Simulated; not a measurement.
# Zr4TiS8F4: the cost of one run

Computed with an electronic-structure code (DFT PBE+D3(BJ), scalar-relativistic, plane waves, PAW, unless a step's input says otherwise).

2 further runs of the same task are left out: 2 set aside as unsound or not needed.

### 1 The system as given

It takes space group P-3m1 (No. 164, trigonal). Conventional cell: a = 3.635 Å, b = 3.635 Å, c = 18.921 Å, α = 90.00°, β = 90.00°, γ = 120.00°. S (site symmetry 3m) is surrounded by 3 Zr at 2.56 Å. Around Zr (site symmetry -3m) lie 6 S at 2.56 Å.

Coordinates:

```xyz
12
Lattice="7.2700 0.0000 0.0000 -3.6350 6.2960 0.0000 0.0000 0.0000 18.9214" Properties=species:S:1:pos:R:3 pbc="T T T"
S     1.8175    1.0493    8.0000
S     0.0000    4.1974    8.0000
S     5.4525    1.0493    8.0000
S     3.6350    4.1974    8.0000
Zr    0.0000    0.0000    9.4640
Zr   -1.8175    3.1480    9.4640
Zr    3.6350    0.0000    9.4640
Zr    1.8175    3.1480    9.4640
S     0.0000    2.0987   10.9280
S    -1.8175    5.2467   10.9280
S     3.6350    2.0987   10.9280
S     1.8175    5.2467   10.9280
```

Planes are indexed in the bulk's conventional cell (P-3m1 (No. 164)), a = 3.635 Å, b = 3.635 Å, c = 5.723 Å, α = 90.00°, β = 90.00°, γ = 120.00°.

This (001) slab, 2.9 Å thick as cut, with 16 Å of vacuum, in a 2×2 surface cell; its outer planes are S (top) and S (bottom), was relaxed beforehand with its lower half held: -23973.4582 eV, gap on the mesh 1.06 eV, ionisation potential 6.37 eV, electron affinity 5.32 eV.

### 2 TiF4, upright, over a hollow (nearest S) site

Contents of input.yaml:

```yaml
crystal:
  lattice:
    - [7.2700394428, 0.0, 0.0]
    - [-3.6350197214, 6.296038844, 0.0]
    - [0.0, 0.0, 22.953708756]
  atoms:
    - { symbol: S, position: [0.3333333333, 0.1666666667, 0.3485275554] }
    - { symbol: S, position: [0.3333333333, 0.6666666667, 0.3485275554] }
    - { symbol: S, position: [0.8333333333, 0.1666666667, 0.3485275554] }
    - { symbol: S, position: [0.8333333333, 0.6666666667, 0.3485275554] }
    - { symbol: Zr, position: [0.0, 0.0, 0.4123075633] }
    - { symbol: Zr, position: [0.0, 0.5, 0.4123075633] }
    - { symbol: Zr, position: [0.5, 0.0, 0.4123075633] }
    - { symbol: Zr, position: [0.5, 0.5, 0.4123075633] }
    - { symbol: S, position: [0.1666666667, 0.3333333333, 0.4760882498] }
    - { symbol: S, position: [0.1666666667, 0.8333333333, 0.4760882498] }
    - { symbol: S, position: [0.6666666667, 0.3333333333, 0.4760882498] }
    - { symbol: S, position: [0.6666666667, 0.8333333333, 0.4760882498] }
    - { symbol: Ti, position: [0.2623001116, 0.4433035239, 0.6362410181] }
    - { symbol: F, position: [0.0453936201, 0.3963668527, 0.6805127308] }
    - { symbol: F, position: [0.479206603, 0.4902401951, 0.6805127308] }
    - { symbol: F, position: [0.3333333333, 0.6666666667, 0.5919736619] }
    - { symbol: F, position: [0.1912668898, 0.2199403812, 0.5919736619] }
basis:
  ecutwfc: 420
kpoints:
  mp_grid: { grid: [3, 3, 1] }
hamiltonian:
  xc: pbe
  dispersion: d3bj
scf:
  occupations: { method: gaussian, width: 0.05 }
output:
  forces: true
  eigenvalues: true
relax:
  adjacent_minimum: "off"
  f_tol: 0.04
  max_steps: 100
  constraints: [{ sites: [0, 1, 2, 3] }]
efield:
  axis: 3
  dipole_correction: true
  ramp_width: 0.04
```

Started as:

```sh
> dft run input.yaml --threads 2 --pin off --max-ram 5120MiB --backend cpu --events-out ev --progress --plain --runs-dir out
```

Q: Estimate wall time and peak memory on 2 threads of Arm Neoverse V1, shared host.

About 11 min, with a peak of 1.7 GiB.
